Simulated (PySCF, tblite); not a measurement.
# C6H11AlO: geometry, infrared bands and NMR shifts

Aim: predict the infrared bands and NMR shifts of C6H11AlO (`C[O][AlH][CH]1CC=CC1`).

Programs: tblite 0.8.0 and PySCF 2.14.0, with density-fitted response routines of our own. Each step states its level of theory. These are calculated values for one molecule in the gas phase, unless marked as measured. Atoms count from 0, in the outputs and in this text.

## Step 1: Starting geometry

19 atoms, charge 0, multiplicity 1; geometry from: force field or distance geometry start.

Bonds of the start (Å): C0–O1 1.38, O1–Al2 1.85, Al2–C3 1.96, C3–C4 1.52, C4–C5 1.49, C5–C6 1.33, C6–C7 1.50, C7–C3 1.48, C0–H8 1.11, C0–H9 1.11, C0–H10 1.12, Al2–H11 1.62, C3–H12 1.12, C4–H13 1.11, C4–H14 1.11, C5–H15 1.10, C6–H16 1.09, C7–H17 1.12, C7–H18 1.11.

## Step 2: Relaxing the molecule with GFN2-xTB

What the job is given:

```
{"job": {"kind": "relax", "xc": "GFN2-xTB", "basis": "xTB"}, "charge": 0, "multiplicity": 1}
C     -3.287400     0.290700    -0.596800
O     -2.177100     1.074300    -0.336100
Al    -1.034500     0.278700     0.877400
C      0.550600    -0.762000     0.388800
C      1.723400    -0.236400     1.195700
C      2.291600     0.764600     0.250400
C      1.899800     0.546400    -1.001100
C      1.004700    -0.654400    -1.014800
H     -4.087300     0.383200     0.167800
H     -3.695400     0.576100    -1.594200
H     -3.010800    -0.797500    -0.643900
H     -1.341100     0.401900     2.460500
H      0.393700    -1.822800     0.723900
H      2.515000    -1.007600     1.327600
H      1.403200     0.227800     2.152400
H      2.960900     1.600300     0.508700
H      2.191700     1.153900    -1.863600
H      1.570300    -1.553900    -1.363800
H      0.119000    -0.454100    -1.646300
```

Launch:

```sh
$ OMP_NUM_THREADS=1 python probes_run.py task.json out
```

The driver reads the jobs from task.json and runs them one after another.

Log:

```text
step      E/eV     max force
  0    -641.36243    2.837
  1    -641.69163    1.841
  2    -641.83120    0.985
  3    -641.88879    1.093
  4    -641.96662    1.025
  5    -642.00279    0.676
  6    -642.03839    0.528
  7    -642.06273    0.406
  8    -642.08132    0.333
  9    -642.10389    0.431
 10    -642.12928    0.518
 11    -642.16459    0.551
 12    -642.21859    0.594
 13    -642.28344    0.689
 14    -642.34439    0.812
 15    -642.39768    0.767
 16    -642.44220    0.515
 17    -642.47779    0.595
 18    -642.51376    0.380
 19    -642.54079    0.325
 20    -642.55623    0.293
 21    -642.57345    0.289
 22    -642.58274    0.206
 23    -642.58955    0.186
 24    -642.59484    0.167
 25    -642.59854    0.169
 26    -642.60092    0.145
 27    -642.60248    0.092
 28    -642.60389    0.079
 29    -642.60528    0.099
 30    -642.60676    0.104
 31    -642.60821    0.090
 32    -642.60963    0.088
 33    -642.61104    0.094
 34    -642.61249    0.089
 35    -642.61388    0.088
 36    -642.61499    0.062
 37    -642.61582    0.061
 38    -642.61655    0.069
 39    -642.61723    0.070
 40    -642.61777    0.059
 41    -642.61815    0.042
 42    -642.61848    0.042
 43    -642.61893    0.057
 44    -642.61952    0.066
 45    -642.62009    0.052
 46    -642.62048    0.045
 47    -642.62078    0.037
 48    -642.62117    0.054
 49    -642.62170    0.065
 50    -642.62222    0.054
 51    -642.62260    0.048
 52    -642.62290    0.046
 53    -642.62324    0.041
 54    -642.62364    0.046
 55    -642.62406    0.042
 56    -642.62447    0.053
 57    -642.62496    0.058
 58    -642.62565    0.055
 59    -642.62654    0.070
 60    -642.62748    0.084
 61    -642.62849    0.091
 62    -642.62969    0.089
 63    -642.63143    0.101
 64    -642.63378    0.134
 65    -642.63594    0.127
 66    -642.63724    0.097
 67    -642.63802    0.069
 68    -642.63861    0.053
 69    -642.63917    0.044
 70    -642.63954    0.052
 71    -642.63964    0.053
 72    -642.63986    0.027
 73    -642.63998    0.026
 74    -642.64021    0.028
 75    -642.64038    0.028
 76    -642.64057    0.029
 77    -642.64074    0.029
 78    -642.64093    0.034
 79    -642.64114    0.038
 80    -642.64143    0.045
 81    -642.64187    0.043
 82    -642.64249    0.051
 83    -642.64320    0.065
 84    -642.64393    0.065
 85    -642.64461    0.052
 86    -642.64522    0.052
 87    -642.64574    0.056
 88    -642.64615    0.048
 89    -642.64653    0.059
 90    -642.64698    0.048
 91    -642.64776    0.055
 92    -642.64828    0.064
 93    -642.64893    0.069
 94    -642.64986    0.085
 95    -642.65155    0.114
 96    -642.65383    0.125
 97    -642.65610    0.101
 98    -642.65757    0.063
 99    -642.65808    0.075
100    -642.65867    0.063
101    -642.65914    0.054
102    -642.66010    0.054
103    -642.66058    0.057
104    -642.66143    0.057
105    -642.66199    0.050
106    -642.66247    0.043
107    -642.66290    0.053
108    -642.66337    0.048
109    -642.66377    0.037
110    -642.66402    0.037
111    -642.66419    0.034
112    -642.66442    0.031
113    -642.66469    0.030
114    -642.66488    0.026
115    -642.66501    0.024
116    -642.66512    0.024
117    -642.66523    0.021
118    -642.66532    0.021
119    -642.66539    0.021
120    -642.66547    0.022
121    -642.66557    0.021
122    -642.66569    0.018
123    -642.66578    0.019
124    -642.66586    0.022
125    -642.66596    0.025
126    -642.66609    0.025
127    -642.66622    0.020
128    -642.66633    0.020
129    -642.66643    0.023
130    -642.66654    0.023
131    -642.66667    0.021
132    -642.66679    0.021
133    -642.66690    0.024
134    -642.66700    0.021
135    -642.66712    0.021
136    -642.66725    0.021
137    -642.66735    0.023
138    -642.66743    0.022
139    -642.66750    0.018
140    -642.66756    0.018
141    -642.66761    0.015
142    -642.66766    0.017
143    -642.66770    0.013
144    -642.66772    0.008
```

Along the way: (not every step is listed)

```csv
step,energy from step 0 (eV),largest force (eV/Å)
0,0.0000,2.8371
1,-0.3292,1.8412
2,-0.4688,0.9852
3,-0.5264,1.0928
4,-0.6042,1.0247
5,-0.6404,0.6758
6,-0.6760,0.5285
7,-0.7003,0.4062
8,-0.7189,0.3331
21,-1.2110,0.2893
34,-1.2501,0.0892
47,-1.2583,0.0372
60,-1.2650,0.0842
73,-1.2776,0.0258
86,-1.2828,0.0519
99,-1.2957,0.0750
112,-1.3020,0.0309
125,-1.3035,0.0250
138,-1.3050,0.0219
139,-1.3051,0.0179
140,-1.3051,0.0184
141,-1.3052,0.0151
142,-1.3052,0.0170
143,-1.3053,0.0130
144,-1.3053,0.0083
```

Close pairs (by a distance rule), those that changed most:

```
   bond  before (Å)  after (Å)  change (Å)
 O1–Al2       1.847      1.647      -0.200
Al2–H11       1.617      1.533      -0.084
 Al2–C3       1.958      2.025      +0.067
  C3–C7       1.479      1.539      +0.060
 C3–H12       1.123      1.091      -0.032
 C0–H10       1.124      1.093      -0.031
 C5–H15       1.101      1.078      -0.023
  C0–H9       1.115      1.093      -0.022
```

The final coordinates are the input of the step that follows.

## Step 3: Infrared spectrum with GFN2-xTB

What the job is given:

```
{"job": {"kind": "ir", "xc": "GFN2-xTB", "basis": "xTB"}, "charge": 0, "multiplicity": 1}
C     -3.250415     0.426382    -0.747819
O     -2.090731     0.259213     0.012628
Al    -0.748664     0.085616     0.950819
C      0.783487    -1.176373     0.550411
C      1.830085    -0.275245     1.222026
C      1.798582     0.914872     0.315839
C      1.319732     0.588180    -0.885312
C      0.972483    -0.865790    -0.945473
H     -4.060041     0.799613    -0.116053
H     -3.071328     1.143895    -1.552526
H     -3.554158    -0.528632    -1.183334
H     -0.631284     0.975444     2.194211
H      0.938649    -2.233359     0.774118
H      2.833547    -0.714779     1.236388
H      1.564320    -0.009394     2.253129
H      2.208904     1.871576     0.596247
H      1.274655     1.235956    -1.746695
H      1.798897    -1.430204    -1.395654
H      0.073476    -1.057722    -1.540409
```

Log:

```text
mode    cm-1     km/mol
  1      22.2      0.01
  2      55.2      1.84
  3      92.4      0.11
  4     108.3      4.91
  5     182.2      2.30
  6     216.4      8.88
  7     227.5     10.43
  8     286.6      3.48
  9     380.8      6.39
 10     426.6    154.78
 11     510.6     33.49
 12     623.4     14.11
 13     686.3     62.61
 14     725.9     18.90
 15     741.7    120.61
 16     755.5     24.09
 17     867.7      6.65
 18     911.3      3.71
 19     922.9      3.98
 20     963.0      5.04
 21     978.3      0.48
 22    1019.2      1.68
 23    1061.1      5.97
 24    1080.8      4.19
 25    1099.4      0.30
 26    1107.8      2.24
 27    1142.2      0.15
 28    1143.4      0.23
 29    1180.1     18.54
 30    1187.4      3.93
 31    1215.9    253.33
 32    1254.6      1.26
 33    1277.3      6.61
 34    1307.7      2.75
 35    1417.9      0.52
 36    1457.8      2.61
 37    1463.9      2.08
 38    1481.2      2.10
 39    1484.9      2.65
 40    1640.8     13.81
 41    1823.3    310.94
 42    2879.8     15.42
 43    2885.1     75.83
 44    2914.7     57.18
 45    2925.9     40.38
 46    2952.4     37.82
 47    2954.7     34.27
 48    2958.2     81.48
 49    2968.0     48.51
 50    3082.2     22.80
 51    3099.4     49.38
```

The strongest bands and the atoms that carry them (share of the mass-weighted mode):

| cm⁻¹ | km/mol | atoms |
| --- | --- | --- |
| 427 | 154.8 | H11 75 %, Al2 15 % |
| 686 | 62.6 | C3 26 %, H11 16 %, H15 10 % |
| 742 | 120.6 | Al2 30 %, H11 22 %, C0 11 % |
| 1216 | 253.3 | O1 60 %, C0 32 % |
| 1823 | 310.9 | H11 96 % |
| 2885 | 75.8 | H17 76 %, H18 12 % |
| 2915 | 57.2 | H13 75 %, H14 18 % |
| 2958 | 81.5 | H12 90 % |

## Step 4: Nuclear shieldings: PBE0/pcSseg-1

Settings changed since step 3:

```diff
@@ -1,2 +1,2 @@
-{"job": {"kind": "ir", "xc": "GFN2-xTB", "basis": "xTB"}, "charge": 0, "multiplicity": 1}
+{"job": {"kind": "nmr", "xc": "PBE0", "basis": "pcSseg-1"}, "charge": 0, "multiplicity": 1}
 C     -3.250415     0.426382    -0.747819
```

Method: GIAO PBE0/pcSseg-1 NMR shielding, non-relativistic, gas phase.

Log:

```text
coarse grid: 16048 points
cycle   1  E = -552.1962910483  dE =  1.048e+00  |g| = 8.019e-01  |ddm| = 3.864e+00
cycle   2  E = -551.9702306988  dE =  2.261e-01  |g| = 1.338e+00  |ddm| = 1.733e+00
cycle   3  E = -552.3221331023  dE = -3.519e-01  |g| = 1.318e-01  |ddm| = 1.222e+00
cycle   4  E = -552.3248603272  dE = -2.727e-03  |g| = 6.808e-02  |ddm| = 1.696e-01
cycle   5  E = -552.3259861198  dE = -1.126e-03  |g| = 1.053e-02  |ddm| = 7.306e-02
cycle   6  E = -552.3260061994  dE = -2.008e-05  |g| = 4.621e-03  |ddm| = 1.246e-02
cycle   7  E = -552.3260115036  dE = -5.304e-06  |g| = 8.933e-04  |ddm| = 4.872e-03
final grid: 149440 points
cycle   8  E = -552.3844388871  dE = -3.103e-05  |g| = 1.209e-02  |ddm| = 3.393e-02
cycle   9  E = -552.3844048888  dE =  3.400e-05  |g| = 1.798e-02  |ddm| = 2.208e-02
cycle  10  E = -552.3844692151  dE = -6.433e-05  |g| = 1.584e-03  |ddm| = 1.349e-02
cycle  11  E = -552.3844697549  dE = -5.397e-07  |g| = 2.247e-04  |ddm| = 1.385e-03
cycle  12  E = -552.3844697637  dE = -8.845e-09  |g| = 8.326e-05  |ddm| = 2.765e-04
cycle  13  E = -552.3844697652  dE = -1.470e-09  |g| = 2.670e-05  |ddm| = 9.585e-05
cycle  14  E = -552.3844697654  dE = -1.619e-10  |g| = 6.335e-06  |ddm| = 2.902e-05
converged SCF energy = -552.3844697654

GIAO shielding tensors (ppm)
atom      isotropic    diamagn.    paramagn.     s11        s22        s33       span
  0 C      130.404     238.047    -107.643    102.641    104.315    184.257     81.616
  1 O      302.612     402.642    -100.030    262.638    292.285    352.912     90.274
  2 Al     424.010     795.235    -371.224    385.424    390.594    496.012    110.589
  3 C      159.654     251.602     -91.948    132.092    152.037    194.833     62.741
  4 C      149.420     251.538    -102.118    133.974    148.662    165.623     31.649
  5 C       38.125     257.998    -219.874    -66.943     32.692    148.625    215.569
  6 C       34.813     256.574    -221.760    -73.318     28.682    149.076    222.395
  7 C      147.445     248.043    -100.598    133.362    147.119    161.853     28.491
  8 H       27.346      26.123       1.223     22.852     24.976     34.211     11.359
  9 H       27.497      28.147      -0.650     22.909     25.460     34.120     11.211
 10 H       27.430      27.524      -0.094     22.987     25.178     34.125     11.137
 11 H       27.979      30.449      -2.470     23.908     25.984     34.045     10.138
 12 H       30.354      32.538      -2.184     25.332     28.012     37.718     12.386
 13 H       28.981      29.894      -0.913     24.910     26.284     35.748     10.838
 14 H       29.037      31.213      -2.176     25.306     26.592     35.212      9.905
 15 H       25.393      32.296      -6.903     23.500     25.397     27.282      3.782
 16 H       25.055      32.413      -7.358     23.229     25.174     26.762      3.533
 17 H       29.102      30.096      -0.994     25.016     26.007     36.283     11.268
 18 H       28.830      31.696      -2.866     24.669     27.745     34.077      9.409
```

Wall time 63 s (1 thread of Arm Neoverse N1, shared host); peak memory 0.91 GiB.

The references, computed at this level on geometries of the same kind, shield at (ppm): 1H TMS 31.72, 13C TMS 186.9, 17O H2O 336.1, 27Al AlH4- 490.0. Their shielding less the atom's gives the shift. The references are single molecules in the gas phase, so shifts against H2O, NH3, PH3, H3PO4 or CFCl3 are not on the usual liquid scales and can be off by tens of ppm. Shifts against hydride references such as AlH4− lie on their own scale. Atoms listed in one row are averaged.

| atoms | environment | σ (ppm) | δ (ppm) |
| --- | --- | --- | --- |
| C5, C6 | alkene CH | 36.5 | 150.5 |
| C0 | methyl carbon bonded to O | 130.4 | 56.5 |
| C4, C7 | allylic sp3 CH2 | 148.4 | 38.5 |
| C3 | sp3 CH bonded to Al | 159.7 | 27.3 |
| H15, H16 | hydrogen on an alkene CH | 25.22 | 6.49 |
| H8, H9, H10 | hydrogen on a methyl carbon bonded to O | 27.42 | 4.29 |
| H11 | hydrogen on an aluminium bonded to C, O | 27.98 | 3.74 |
| H14, H18 | hydrogen on an allylic sp3 CH2 | 28.93 | 2.78 |
| H13, H17 | hydrogen on an allylic sp3 CH2 | 29.04 | 2.68 |
| H12 | hydrogen on an sp3 CH bonded to Al | 30.35 | 1.36 |
| O1 | oxygen bonded to C, Al | 302.6 | 33.5 |
| Al2 | aluminium bonded to C, O, H | 424.0 | 66.0 |

Charges from the same density, by scheme (e):

| atoms | Mulliken | IAO | Hirshfeld | ESP fit |
| --- | --- | --- | --- | --- |
| C0 | 0.04 | -0.18 | -0.03 | -0.16 |
| O1 | -0.77 | -0.65 | -0.30 | -0.35 |
| Al2 | 1.03 | 0.94 | 0.49 | 0.68 |
| C3 | -0.62 | -0.44 | -0.17 | -0.44 |
| C4, C7 | -0.10 | -0.27 | -0.08 | 0.08 |
| C5, C6 | -0.18 | -0.15 | -0.03 | -0.21 |

Mayer bond orders: C0–O1 0.89, O1–Al2 0.93, Al2–C3 0.77, C3–C4 0.95, C4–C5 1.00, C5–C6 1.78, C6–C7 1.00, C7–C3 0.96.

Ring of atoms C3, C4, C5, C6, C7: NICS(0) -5.7, NICS(1) -6.0, NICS(1)zz -8.8 ppm (means of both faces; NICS(1) differs between them: -8.5 and -3.6).


## Step 5: What came out

```
                                                               quantity                                   value
                              strongest single infrared mode (GFN2-xTB)                   1823 cm⁻¹, 311 km/mol
                                           zero-point energy (GFN2-xTB)                           94.6 kcal/mol
13C shifts against TMS (PBE0/pcSseg-1, means over atoms taken as alike)             150.5, 56.5, 38.5, 27.3 ppm
 1H shifts against TMS (PBE0/pcSseg-1, means over atoms taken as alike)  6.49, 4.29, 3.74, 2.78, 2.68, 1.36 ppm
                                 17O shifts against H2O (PBE0/pcSseg-1)                                33.5 ppm
                              27Al shifts against AlH4- (PBE0/pcSseg-1)                                66.0 ppm
```

In words: Relaxing lowered the energy by 1.305 eV in 144 steps; the close pair that moved most is O1–Al2, from 1.847 to 1.647 Å. All 51 modes are real, so the xTB geometry is a minimum. The strongest single mode, at 1823 cm⁻¹, moves mainly H11. Unscaled tight-binding wavenumbers are off by several per cent, some by more. Its intensities can rank the bands wrongly. C5, C6 (mean) (alkene CH) lies farthest downfield among carbon, at 150.5 ppm; an sp2 carbon of a C=C bond. The most deshielded hydrogen is H15, H16 (mean) (hydrogen on an alkene CH), at 6.49 ppm: attached to an sp2 carbon and in the plane of the double bond. At PBE0/pcSseg-1: The widest tensor belongs to C5, C6: span 219 ppm, with a paramagnetic part of -221 ppm.
